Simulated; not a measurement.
# SiC2N4: the cell at several levels of theory, part 2 of 2

The system is SiC2N4 (beta-nitride host), a generated structure that needn't be the ground state.

Plane waves.

**3. r2SCAN: cell and atoms**

It starts from the cell of step 2.

Contents of input.yaml:

```yaml
crystal:
  lattice:
    - [6.9671810062, 0.0, -0.0070960451]
    - [0.0, 2.5945230785, 0.0]
    - [-3.4897358584, 0.0, 5.8920460432]
  atoms:
    - { symbol: C, position: [0.5688938398, 0.5, 0.8096396127] }
    - { symbol: Si, position: [0.8275055568, 0.0, 0.2212873981] }
    - { symbol: Si, position: [0.7710148976, 0.0, 0.6079266078] }
    - { symbol: C, position: [0.2409747043, 0.5, 0.4091302518] }
    - { symbol: C, position: [0.1948399699, 0.5, 0.7770242991] }
    - { symbol: C, position: [0.3992815081, 0.0, 0.1755799733] }
    - { symbol: "N", position: [0.3307258239, 0.5, 0.6572307879] }
    - { symbol: "N", position: [0.6448270621, 0.0, 0.3195542195] }
    - { symbol: "N", position: [0.7013162533, 0.5, 0.7074018323] }
    - { symbol: "N", position: [0.6243962932, 0.0, 0.943669901] }
    - { symbol: "N", position: [0.0573571106, 0.0, 0.703532903] }
    - { symbol: "N", position: [1.0021636085, 0.5, 0.2924101837] }
    - { symbol: "N", position: [0.3204864977, 0.0, 0.3450968584] }
    - { symbol: "N", position: [0.316216874, 0.5, 0.0305151715] }
kpoints:
  mp_grid: { grid: [4, 8, 4] }
hamiltonian:
  xc: r2scan
scf:
  occupations: { method: fermi_dirac, width: 0.02 }
relax:
  f_tol: 0.005
  cell: {}
output:
  write_density: true
  write_potential: true
  elf: true
  volumetric_format: npy
```

Output:

```text
Engine: dft, x86_64-unknown-linux-gnu
Pseudopotentials: kind: paw
Pseudopotential: C, paw, valence charge 4, recommended cutoff 500 eV (meta_gga), C.paw
Pseudopotential: Si, paw, valence charge 4, recommended cutoff 500 eV (meta_gga), Si.paw
Pseudopotential: N, paw, valence charge 5, recommended cutoff 500 eV (meta_gga), N.paw
Functional definition: r2SCAN
  parameter k0 = 0.174
  parameter k1 = 0.065
  parameter a1 = 4.9479
  exchange = r2scan_x(k0 = k0, k1 = k1, a1 = a1)
  correlation = r2scan_c
Crystal: 14 atoms, lattice volume = 106.443 Å³
Basis set: ecut = 500 eV, 2713 PW (Γ), exchange–correlation on 216×80×200 points (64 copies of the dense FFT grid, shifted against one another)
Bands: 46, of which v1, the nominal top of the filled ones, is band 32 counted from 1 (31 counted from 0)
Symmetry: 2 space group operations
Space group: Pm (ITA 6), of the structure as read, at distance tolerance 4.7e-5 Å
k-points: 50 of 128 (time reversal used)
Non-local potential: C, projectors of the file, l = 0: 2, l = 1: 2, l = 2: 1
Non-local potential: Si, projectors of the file, l = 0: 2, l = 1: 2, l = 2: 2
Non-local potential: N, projectors of the file, l = 0: 2, l = 1: 2, l = 2: 1
PAW form: soft (Blöchl's): semilocal exchange-correlation on the pseudo side does not see the compensation charge
PAW frozen core: C, regenerated for the run's functional (the file was generated under x = pbe(κ = 0.804, μ = 0.2195149727645171), c = pbe(β = 0.06672455060314922))
PAW frozen core: Si, regenerated for the run's functional (the file was generated under x = pbe(κ = 0.804, μ = 0.2195149727645171), c = pbe(β = 0.06672455060314922))
PAW frozen core: N, regenerated for the run's functional (the file was generated under x = pbe(κ = 0.804, μ = 0.2195149727645171), c = pbe(β = 0.06672455060314922))
PAW one-centre angular grid: C, 302 points (default); XC on 239 of its mesh's 2573 points in the sphere
PAW one-centre angular grid: Si, 302 points (default); XC on 160 Gauss nodes
PAW one-centre angular grid: N, 302 points (default); XC on 160 Gauss nodes
Initial density: superposition of atomic densities (neutral atoms: chi_scale 0, normalization atom), corrected by the library's trained network
Initial wavefunctions: pseudopotential atomic-orbital guess
Functional: x = r2scan, c = r2scan; τ floored in thin density (d = 2e-4 eV/Å³)
SCF iter   1: F=—  HF=-5360.492723 eV  |F-HF|=—  |Δ(HF+E_count)|=         —  Δρ=1.98e-2  dr2=3.75e-1  dr2_τ=1.99e0  ethr=1.77e-3  ⟨swp⟩=7.5  Hψ=11540  notcnv=0  defer=52
preconditioner: auto → Resta (q_TF=auto, 2.507 Å⁻¹)  ε∞=3.9  [insulator: Δε(μ)=3.169 eV  Ē_g=16.878 eV  σ=0.020 eV  W_gap=1.00  n_scr=20 (ndim 8)  ℏωp=28.8 eV  f_vac=0.025  D(μ)=0.00/eV (n_scr^D=0)  ε∞_Penn≈3.9]
SCF iter   2: F=—  HF=-5360.817111 eV  |F-HF|=—  |Δ(HF+E_count)|=   3.24e-1  Δρ=9.17e-3  dr2=5.63e-2  dr2_τ=6.04e-3  ethr=5.86e-4  ⟨swp⟩=2.0  Hψ=4232  notcnv=0  defer=500
SCF iter   3: F=—  HF=-5360.810626 eV  |F-HF|=—  |Δ(HF+E_count)|=   6.48e-3  Δρ=3.02e-3  dr2=5.72e-3  dr2_τ=5.88e-4  ethr=8.79e-5  ⟨swp⟩=2.1  Hψ=3034  notcnv=0  defer=500
SCF iter   4: F=—  HF=-5360.810554 eV  |F-HF|=—  |Δ(HF+E_count)|=   7.25e-5  Δρ=5.57e-4  dr2=2.48e-4  dr2_τ=5.77e-5  ethr=8.94e-6  ⟨swp⟩=2.1  Hψ=3331  notcnv=0  defer=500
SCF iter   5: F=—  HF=-5360.810686 eV  |F-HF|=—  |Δ(HF+E_count)|=   1.33e-4  Δρ=1.96e-4  dr2=2.47e-5  dr2_τ=3.19e-6  ethr=3.87e-7  ⟨swp⟩=2.0  Hψ=3352  notcnv=0  defer=500
SCF iter   6: F=—  HF=-5360.810614 eV  |F-HF|=—  |Δ(HF+E_count)|=   7.23e-5  Δρ=4.02e-5  dr2=1.40e-6  dr2_τ=2.17e-7  ethr=3.85e-8  ⟨swp⟩=2.4  Hψ=3573  notcnv=0  defer=500
SCF iter   7: F=—  HF=-5360.810614 eV  |F-HF|=—  |Δ(HF+E_count)|=   1.36e-7  Δρ=1.47e-5  dr2=1.82e-7  dr2_τ=3.55e-8  ethr=2.18e-9  ⟨swp⟩=2.0  Hψ=3292  notcnv=0  defer=500
SCF iter   8: F=-5360.810614 eV  HF=-5360.810614 eV  |F-HF|=2.92e-9  |Δ(HF+E_count)|=   7.67e-9  Δρ=3.20e-6  dr2=1.10e-8  dr2_τ=1.28e-9  ethr=1.56e-10  ⟨swp⟩=10.6  Hψ=15933  notcnv=0
SCF 1 converged in 8 iterations: F = -5360.810614 eV  dr2 = 1.10e-8
relax step   1: F+E_penalty+E_count = -5360.81061420 eV  Δ(F+E_penalty+E_count) = +0.000e0 eV  max|allowed force component| = 3.693e-1 eV/Å  Δτ_max = 0.0000 Å  P = -5.741 GPa  Ω = 106.443 Å³  (8 SCF iters, dr2 threshold 1.00e-7 eV, accepted)
Crystal: 14 atoms, lattice volume = 105.432 Å³
Basis set: ecut = 500 eV, 2701 PW (Γ), exchange–correlation on 216×80×200 points (64 copies of the dense FFT grid, shifted against one another)
Initial density: handed on by an earlier stage of this run
Initial wavefunctions: those handed on with the density
iter 1 solved again at ethr=1.14e-5 eV; its pass at ethr=3.10e-3 eV (dr2=7.30e-3 eV) is discarded
SCF iter   1: F=—  HF=-5360.837866 eV  |F-HF|=—  |Δ(HF+E_count)|=         —  Δρ=2.58e-3  dr2=6.86e-3  dr2_τ=6.26e-3  ethr=1.14e-5  ⟨swp⟩=6.4  Hψ=10288  notcnv=0  defer=8
preconditioner: auto → Resta (q_TF=auto, 2.510 Å⁻¹)  ε∞=3.9  [insulator: Δε(μ)=2.987 eV  Ē_g=16.922 eV  σ=0.020 eV  W_gap=1.00  n_scr=20 (ndim 8)  ℏωp=28.9 eV  f_vac=0.025  D(μ)=0.00/eV (n_scr^D=0)  ε∞_Penn≈3.9]
SCF iter   2: F=—  HF=-5360.840055 eV  |F-HF|=—  |Δ(HF+E_count)|=   2.19e-3  Δρ=1.20e-3  dr2=1.44e-3  dr2_τ=8.94e-5  ethr=1.07e-5  ⟨swp⟩=3.3  Hψ=4462  notcnv=0
SCF iter   3: F=—  HF=-5360.839729 eV  |F-HF|=—  |Δ(HF+E_count)|=   3.25e-4  Δρ=2.81e-4  dr2=8.21e-5  dr2_τ=8.78e-6  ethr=2.25e-6  ⟨swp⟩=2.9  Hψ=3931  notcnv=0
SCF iter   4: F=—  HF=-5360.839743 eV  |F-HF|=—  |Δ(HF+E_count)|=   1.40e-5  Δρ=6.25e-5  dr2=3.69e-6  dr2_τ=3.68e-7  ethr=1.28e-7  ⟨swp⟩=2.9  Hψ=3918  notcnv=0
SCF iter   5: F=-5360.839744 eV  HF=-5360.839744 eV  |F-HF|=3.06e-7  |Δ(HF+E_count)|=   8.93e-7  Δρ=2.62e-5  dr2=6.70e-7  dr2_τ=1.21e-7  ethr=2.19e-9  ⟨swp⟩=10.0  Hψ=18323  notcnv=0
SCF 2 converged in 5 iterations: F = -5360.839744 eV  dr2 = 6.70e-7
relax step   2: F+E_penalty+E_count = -5360.83974377 eV  Δ(F+E_penalty+E_count) = -2.913e-2 eV  max|allowed force component| = 2.249e-1 eV/Å  Δτ_max = 0.0044 Å  P = -2.537 GPa  Ω = 105.432 Å³  energy of the carried Pulay correction = +4.588e-4 eV  (5 SCF iters, dr2 threshold 1.40e-6 eV, accepted)
Crystal: 14 atoms, lattice volume = 104.664 Å³
Basis set: ecut = 500 eV, 2699 PW (Γ), exchange–correlation on 216×80×200 points (64 copies of the dense FFT grid, shifted against one another)
iter 1 solved again at ethr=9.24e-6 eV; its pass at ethr=3.10e-3 eV (dr2=5.91e-3 eV) is discarded
SCF iter   1: F=—  HF=-5360.847267 eV  |F-HF|=—  |Δ(HF+E_count)|=         —  Δρ=2.17e-3  dr2=5.63e-3  dr2_τ=4.45e-3  ethr=9.24e-6  ⟨swp⟩=4.5  Hψ=9837  notcnv=0  defer=6
preconditioner: auto → Resta (q_TF=auto, 2.514 Å⁻¹)  ε∞=3.9  [insulator: Δε(μ)=3.021 eV  Ē_g=17.008 eV  σ=0.020 eV  W_gap=1.00  n_scr=20 (ndim 8)  ℏωp=29.0 eV  f_vac=0.025  D(μ)=0.00/eV (n_scr^D=0)  ε∞_Penn≈3.9]
SCF iter   2: F=—  HF=-5360.848077 eV  |F-HF|=—  |Δ(HF+E_count)|=   8.10e-4  Δρ=9.98e-4  dr2=1.10e-3  dr2_τ=6.04e-5  ethr=8.79e-6  ⟨swp⟩=3.1  Hψ=4254  notcnv=0  defer=226
SCF iter   3: F=—  HF=-5360.847765 eV  |F-HF|=—  |Δ(HF+E_count)|=   3.12e-4  Δρ=2.32e-4  dr2=6.05e-5  dr2_τ=7.24e-6  ethr=1.73e-6  ⟨swp⟩=2.4  Hψ=3290  notcnv=0  defer=224
SCF iter   4: F=—  HF=-5360.847759 eV  |F-HF|=—  |Δ(HF+E_count)|=   5.45e-6  Δρ=6.34e-5  dr2=3.87e-6  dr2_τ=5.18e-7  ethr=9.46e-8  ⟨swp⟩=2.4  Hψ=3503  notcnv=0  defer=224
SCF iter   5: F=-5360.847760 eV  HF=-5360.847760 eV  |F-HF|=2.36e-7  |Δ(HF+E_count)|=   4.86e-7  Δρ=2.65e-5  dr2=6.89e-7  dr2_τ=1.26e-7  ethr=2.19e-9  ⟨swp⟩=10.5  Hψ=18861  notcnv=0
SCF 3 converged in 5 iterations: F = -5360.847760 eV  dr2 = 6.89e-7
relax step   3: F+E_penalty+E_count = -5360.84775970 eV  Δ(F+E_penalty+E_count) = -8.016e-3 eV  max|allowed force component| = 4.901e-2 eV/Å  Δτ_max = 0.0040 Å  P = +0.078 GPa  Ω = 104.664 Å³  energy of the carried Pulay correction = +8.100e-4 eV  (5 SCF iters, dr2 threshold 1.40e-6 eV, accepted)
[... 8 lines left out ...]
relax step   4: F+E_penalty+E_count = -5360.84801751 eV  Δ(F+E_penalty+E_count) = -2.578e-4 eV  max|allowed force component| = 3.546e-2 eV/Å  Δτ_max = 0.0022 Å  P = +0.057 GPa  Ω = 104.679 Å³  energy of the carried Pulay correction = +8.028e-4 eV  (4 SCF iters, dr2 threshold 1.50e-7 eV, accepted)
[... 11 lines left out ...]
relax step   5: F+E_penalty+E_count = -5360.84766564 eV  Δ(F+E_penalty+E_count) = +3.519e-4 eV  max|allowed force component| = 1.234e-1 eV/Å  Δτ_max = 0.0113 Å  P = +0.099 GPa  Ω = 104.709 Å³  energy of the carried Pulay correction = +7.890e-4 eV  (6 SCF iters, dr2 threshold 7.86e-8 eV, rejected (line search))
[... 12 lines left out ...]
relax step   6: F+E_penalty+E_count = -5360.84838805 eV  Δ(F+E_penalty+E_count) = -3.705e-4 eV  max|allowed force component| = 1.577e-2 eV/Å  Δτ_max = 0.0055 Å  P = +0.001 GPa  Ω = 104.720 Å³  energy of the carried Pulay correction = +7.842e-4 eV  (8 SCF iters, accepted)
[... 9 lines left out ...]
relax step   7: F+E_penalty+E_count = -5360.84854808 eV  Δ(F+E_penalty+E_count) = -1.600e-4 eV  max|allowed force component| = 1.836e-2 eV/Å  Δτ_max = 0.0065 Å  P = +0.012 GPa  Ω = 104.750 Å³  energy of the carried Pulay correction = +7.705e-4 eV  (6 SCF iters, dr2 threshold 1.55e-8 eV, accepted)
[... 9 lines left out ...]
relax step   8: F+E_penalty+E_count = -5360.84855462 eV  Δ(F+E_penalty+E_count) = -6.544e-6 eV  max|allowed force component| = 7.266e-3 eV/Å  Δτ_max = 0.0014 Å  P = -0.001 GPa  Ω = 104.760 Å³  energy of the carried Pulay correction = +7.658e-4 eV  (5 SCF iters, dr2 threshold 2.11e-8 eV, accepted)
[... 8 lines left out ...]
relax step   9: F+E_penalty+E_count = -5360.84855809 eV  Δ(F+E_penalty+E_count) = -3.465e-6 eV  max|allowed force component| = 2.683e-3 eV/Å  Δτ_max = 0.0004 Å  P = -0.001 GPa  Ω = 104.759 Å³  energy of the carried Pulay correction = +7.664e-4 eV  (5 SCF iters, dr2 threshold 3.30e-9 eV, accepted)
Initial wavefunctions: pseudopotential atomic-orbital guess (no wavefunctions were taken with the density)
iter 1 solved again at ethr=6.05e-7 eV; its pass at ethr=3.10e-3 eV (dr2=3.87e-4 eV) is discarded
SCF iter   1: F=—  HF=-5360.847836 eV  |F-HF|=—  |Δ(HF+E_count)|=         —  Δρ=3.85e-5  dr2=1.51e-7  dr2_τ=4.63e-7  ethr=6.05e-7  ⟨swp⟩=4.9  Hψ=18436  notcnv=0
eigensolver tolerance schedule: the retry pair's looser diagonalisation over-reported the residual by 2566.63 of it (diagonalisation noise at 1.00 of the residual, at the tolerance the schedule requests for it); recorded, not acted on — ethr = c·dr2/N_el stays at c = 1.0e-1
SCF iter   2: F=—  HF=-5360.847773 eV  |F-HF|=—  |Δ(HF+E_count)|=   6.29e-5  Δρ=2.00e-5  dr2=4.40e-8  dr2_τ=4.58e-8  ethr=2.36e-10  ⟨swp⟩=3.1  Hψ=5007  notcnv=0
SCF iter   3: F=—  HF=-5360.847773 eV  |F-HF|=—  |Δ(HF+E_count)|=   1.20e-7  Δρ=4.27e-6  dr2=5.79e-9  dr2_τ=2.71e-9  ethr=6.88e-11  ⟨swp⟩=2.0  Hψ=3900  notcnv=0
SCF iter   4: F=—  HF=-5360.847773 eV  |F-HF|=—  |Δ(HF+E_count)|=   4.22e-9  Δρ=6.90e-7  dr2=3.96e-10  dr2_τ=5.14e-11  ethr=9.05e-12  ⟨swp⟩=2.0  Hψ=3891  notcnv=0
SCF iter   5: F=-5360.847773 eV  HF=-5360.847773 eV  |F-HF|=2.36e-11  |Δ(HF+E_count)|=  1.91e-11  Δρ=2.58e-7  dr2=5.35e-11  dr2_τ=5.01e-12  ethr=1.00e-12  ⟨swp⟩=9.7  Hψ=12136  notcnv=0
SCF 10 converged in 5 iterations: F = -5360.847773 eV  dr2 = 5.35e-11
relax step  10: F+E_penalty+E_count = -5360.84777287 eV  Δ(F+E_penalty+E_count) = +7.852e-4 eV  max|allowed force component| = 2.701e-3 eV/Å  Δτ_max = 0.0000 Å  P = +0.005 GPa  Ω = 104.759 Å³  stress off target by 2.02e-2 GPa  SCF on the basis re-selected at this cell (its energy is not comparable with the rows above)  (5 SCF iters)
basis re-selected at this cell: Δ(F+E_penalty+E_count) = +7.852e-4 eV, ΔP = +0.006 GPa vs the last step (what re-selecting the basis moved, of the pressure what is left beyond the Pulay correction that the steps carried, after the strain that the cell walked since its last selection, with what the two solves' SCF thresholds leave and, on support functions, any second-order correction that the steps lacked; it is no measure of the basis error at this ecutwfc). This SCF's stress stands 2.02e-2 GPa from its target on what of the cell is left free (relax.cell.stress_tol is 5.00e-2 GPa) and its largest allowed force component is 2.70e-3 eV/Å (relax.f_tol is 5.00e-3 eV/Å): within both
SCF converged after 5 iterations
Free energy (F): -5360.847773 eV
Harris-Foulkes:  -5360.847773 eV  (|F-HF|=2.36e-11)
Internal energy: -5360.847773 eV  (E = F + TS)
E sigma→0 (E₀):  -5360.847773 eV
Fermi energy:    12.111845 eV
--- Per-component energies (eV) ---
  E_band       = 47.047793
  E_kinetic    = 1525.748018
  E_local      = -2209.212914  (includes V_loc(G=0)·N_el)
  E_nonlocal   = 511.197823
  E_hartree    = 698.363882
  E_xc         = -772.200866
  E_vxc        = -1043.841800  (∫ρ·V_xc dr)
  E_paw        = -2476.084965  (= ΣΔE_a)
  E_vpaw       = -192.213321  (= ΣTr[D̂ρ^β])
  E_aug_tail   = 0.000170  (compensation charges beyond the density's cutoff)
  E_vtau       = 58.642125  (kinetic-family band-sum trace: ∫τ·v_τ [+ j·A + Jᵃ·Aᵃ] dr)
  E_ewald      = -2638.170443
  E_core_change = -0.488478  (= ΣΔE_core)
  E_smearing   = -0.000000  (= −TS)
  E_closure    = -0.000000  (closes the sum)
  Σ components = -5360.847773   (vs F -5360.847773, Δ=0.00e0)
--- Forces (eV/Å), atoms counted from 1 ---
  atom   1  C     -0.00069249     0.00000000     0.00195062
  atom   2  Si     0.00037384     0.00000000     0.00176007
  atom   3  Si    -0.00036087    -0.00000000    -0.00221849
  atom   4  C     -0.00143402    -0.00000000     0.00015443
  atom   5  C      0.00158915    -0.00000000     0.00205501
  atom   6  C      0.00120403     0.00000000     0.00035873
  atom   7  N     -0.00154778    -0.00000000    -0.00270215
  atom   8  N      0.00098351     0.00000000     0.00043383
  atom   9  N      0.00177623     0.00000000     0.00018210
  atom  10  N     -0.00112181    -0.00000000    -0.00155797
  atom  11  N      0.00110060     0.00000000    -0.00007508
  atom  12  N      0.00035705    -0.00000000    -0.00022798
  atom  13  N     -0.00223009    -0.00000000    -0.00023667
  atom  14  N      0.00001977     0.00000000     0.00011371
  max |Σ_I F_I| component: 1.71e-5 eV/Å
--- Stress (GPa, compression-positive) ---
       -0.006797       0.000000      -0.005733
        0.000000       0.002680       0.000000
       -0.005739       0.000000       0.018975
  P = ⅓ Tr σ = 0.0050 GPa (0.050 kbar)
--- Band table (eV; the first three rows and the last of 50) ---
  k-point 0: bands = ["-13.1171", "-11.3475", "-10.8814", "-10.2338", "-8.7973", "-8.5310", "-7.3245", "-6.2627", "-2.0474", "-1.3321", "-0.8189", "-0.7366", "-0.0993", "1.6639", "2.2570", "2.7496", "3.6097", "3.7848", "4.0432", "4.4323", "4.7405", "4.9944", "5.7406", "7.3792", "7.6254", "8.5653", "8.6967", "9.0593", "9.3160", "10.0485", "10.1670", "10.5724", "13.6578", "14.0685", "14.3554", "14.8439", "15.8382", "16.6175", "17.1665", "17.3006", "17.4105", "17.7448", "18.5121", "19.5250", "19.8084", "20.3651"]
  k-point 1: bands = ["-12.9700", "-11.7329", "-11.0400", "-9.9649", "-8.8003", "-8.1099", "-7.1310", "-6.5281", "-2.9259", "-1.7319", "-1.1362", "-0.0167", "0.5699", "1.7638", "2.3890", "2.8504", "3.4930", "3.7539", "3.9452", "4.6291", "5.1011", "5.1934", "5.7461", "7.3734", "7.6529", "7.9746", "8.3825", "8.6801", "9.2121", "9.8751", "10.2329", "10.5456", "13.7708", "14.2042", "14.4127", "15.0515", "15.9062", "16.5829", "16.8785", "17.3270", "17.7862", "18.1147", "18.6523", "19.6517", "19.7423", "20.2323"]
  k-point 2: bands = ["-12.7047", "-12.1855", "-11.1289", "-9.8420", "-8.6371", "-7.7532", "-6.9473", "-6.8013", "-3.5773", "-1.9904", "-1.3976", "0.3764", "1.0994", "1.9596", "2.6771", "3.0398", "3.2141", "3.2698", "3.8841", "5.1892", "5.2931", "5.5671", "6.2086", "6.8051", "7.3752", "7.6712", "7.9351", "8.4606", "9.1636", "9.6341", "10.3138", "10.5078", "13.9119", "14.2966", "14.4076", "15.4727", "15.7789", "16.5581", "16.5607", "17.6295", "18.0798", "18.6935", "18.6942", "19.3277", "19.9405", "20.0816"]
  k-point 49: bands = ["-10.2136", "-8.8859", "-8.3781", "-8.2687", "-7.4644", "-7.0952", "-6.7550", "-6.2896", "-3.8238", "-3.5240", "-2.9889", "-1.8220", "0.0306", "0.2330", "0.5412", "1.0817", "1.1091", "1.9147", "2.2934", "2.7008", "2.8628", "3.1460", "4.0300", "5.0589", "5.4225", "7.2734", "7.5287", "8.2881", "8.3165", "8.6477", "8.9486", "9.4211", "13.6213", "14.6717", "15.8003", "15.9192", "17.2367", "17.3269", "17.3550", "18.4479", "19.0079", "19.0330", "19.1549", "19.6878", "20.4927", "20.7732"]
--- Relaxed structure (9 steps of the walk, 8 accepted, 1 SCFs on fresh bases) ---
  F+E_penalty+E_count = -5360.84777287 eV   max|allowed force component| = 2.701e-3 eV/Å   (the final SCF, on the basis selected at the relaxed cell)
  cell:  # Å, volume = 104.7586 Å³
    - [6.9243867508768115, -8.139969353549325e-19, -0.0034301288052548196]
    - [-3.0022623548103535e-19, 2.5819964074075936, 2.8471224344737784e-18]
    - [-3.465232280709568, 6.869504026320723e-18, 5.861108547426841]
  atoms:
    - { symbol: C, position: [0.5688308380312768, 0.49999999999999994, 0.809006046121067] }
    - { symbol: Si, position: [0.8270086575363991, 3.693847001448783e-19, 0.22055426178866988] }
    - { symbol: Si, position: [0.7717429033252785, -1.6247134604959577e-19, 0.6082496863664154] }
    - { symbol: C, position: [0.24015324354082013, 0.49999999999999994, 0.40857475521145914] }
    - { symbol: C, position: [0.19522633783792015, 0.49999999999999994, 0.7773713147886958] }
    - { symbol: C, position: [0.4002337689176542, -3.8556193201794797e-19, 0.1763457395764533] }
    - { symbol: N, position: [0.3306092168355048, 0.49999999999999994, 0.6574117223225173] }
    - { symbol: N, position: [0.6461438244483211, -5.115731973024044e-19, 0.3205703214797455] }
    - { symbol: N, position: [0.699875331668754, 0.49999999999999994, 0.7047839235542761] }
    - { symbol: N, position: [0.6253936243444389, 2.1754931332282632e-20, 0.9436279592722964] }
    - { symbol: N, position: [0.05734564516190127, -6.641533149447461e-19, 0.7048499915438599] }
    - { symbol: N, position: [1.0008561595937662, 0.49999999999999994, 0.29331609004109677] }
    - { symbol: N, position: [0.31888951373815466, 5.480642730042007e-19, 0.3440080523909464] }
    - { symbol: N, position: [0.31769093481981026, 0.49999999999999994, 0.03133013564250112] }
```

Wall time 38 s (1 × NVIDIA H100 80GB HBM3 with 2 threads of AMD EPYC 7R13 (Zen 3), shared host); peak host memory 1.1 GiB.

The path of the relaxation:

| step | energy change (meV/atom) | largest force (eV/Å) | pressure (GPa) | volume (Å³/atom) |
| --- | --- | --- | --- | --- |
| 1 | 0.0 | 0.3693 | -5.74 | 7.603 |
| 2 | -2.1 | 0.2249 | -2.54 | 7.531 |
| 3 | -2.7 | 0.0490 | 0.08 | 7.476 |
| 4 | -2.7 | 0.0355 | 0.06 | 7.477 |
| 5* | -2.6 | 0.1234 | 0.10 | 7.479 |
| 6 | -2.7 | 0.0158 | 0.00 | 7.480 |
| 7 | -2.7 | 0.0184 | 0.01 | 7.482 |
| 8 | -2.7 | 0.0073 | 0.00 | 7.483 |
| 9 | -2.7 | 0.0027 | 0.00 | 7.483 |
| 10 | -2.7 | 0.0027 | 0.00 | 7.483 |

A star marks a trial step that the optimiser took back.

Step 10 solves the same cell on a plane-wave basis chosen anew, so the energy can jump there without a move.

The table lists every geometry solved, with passes on a fresh basis, whose energies don't compare exactly with the rows above.

|  | before | after | change |
| --- | --- | --- | --- |
| a (Å) | 6.836 | 6.803 | -0.48 % |
| b (Å) | 2.595 | 2.582 | -0.48 % |
| c (Å) | 6.848 | 6.809 | -0.57 % |
| β (°) | 118.784 | 118.844 | +0.05 % |
| volume (Å³/atom) | 7.603 | 7.483 | -1.58 % |
| shortest distance (Å) | 1.415 | 1.408 | -0.45 % |
| space group | Pm | Pm | same |

**4. Results**

This closing draws on all 2 parts.

```
 level  a (Å)  b (Å)  c (Å)    β (°)  volume (Å³/atom)  space group  SCF geometries
   PBE  6.836  2.595  6.848  118.784             7.603           Pm              17
r2SCAN  6.803  2.582  6.809  118.844             7.483           Pm              10
```

What this shows: From the start to the first minimum the volume moved by -10.9 %. The volume runs from r2SCAN (least) to PBE (most), a spread of 1.6 %, or 0.5 % in length if all axes shared it alike.
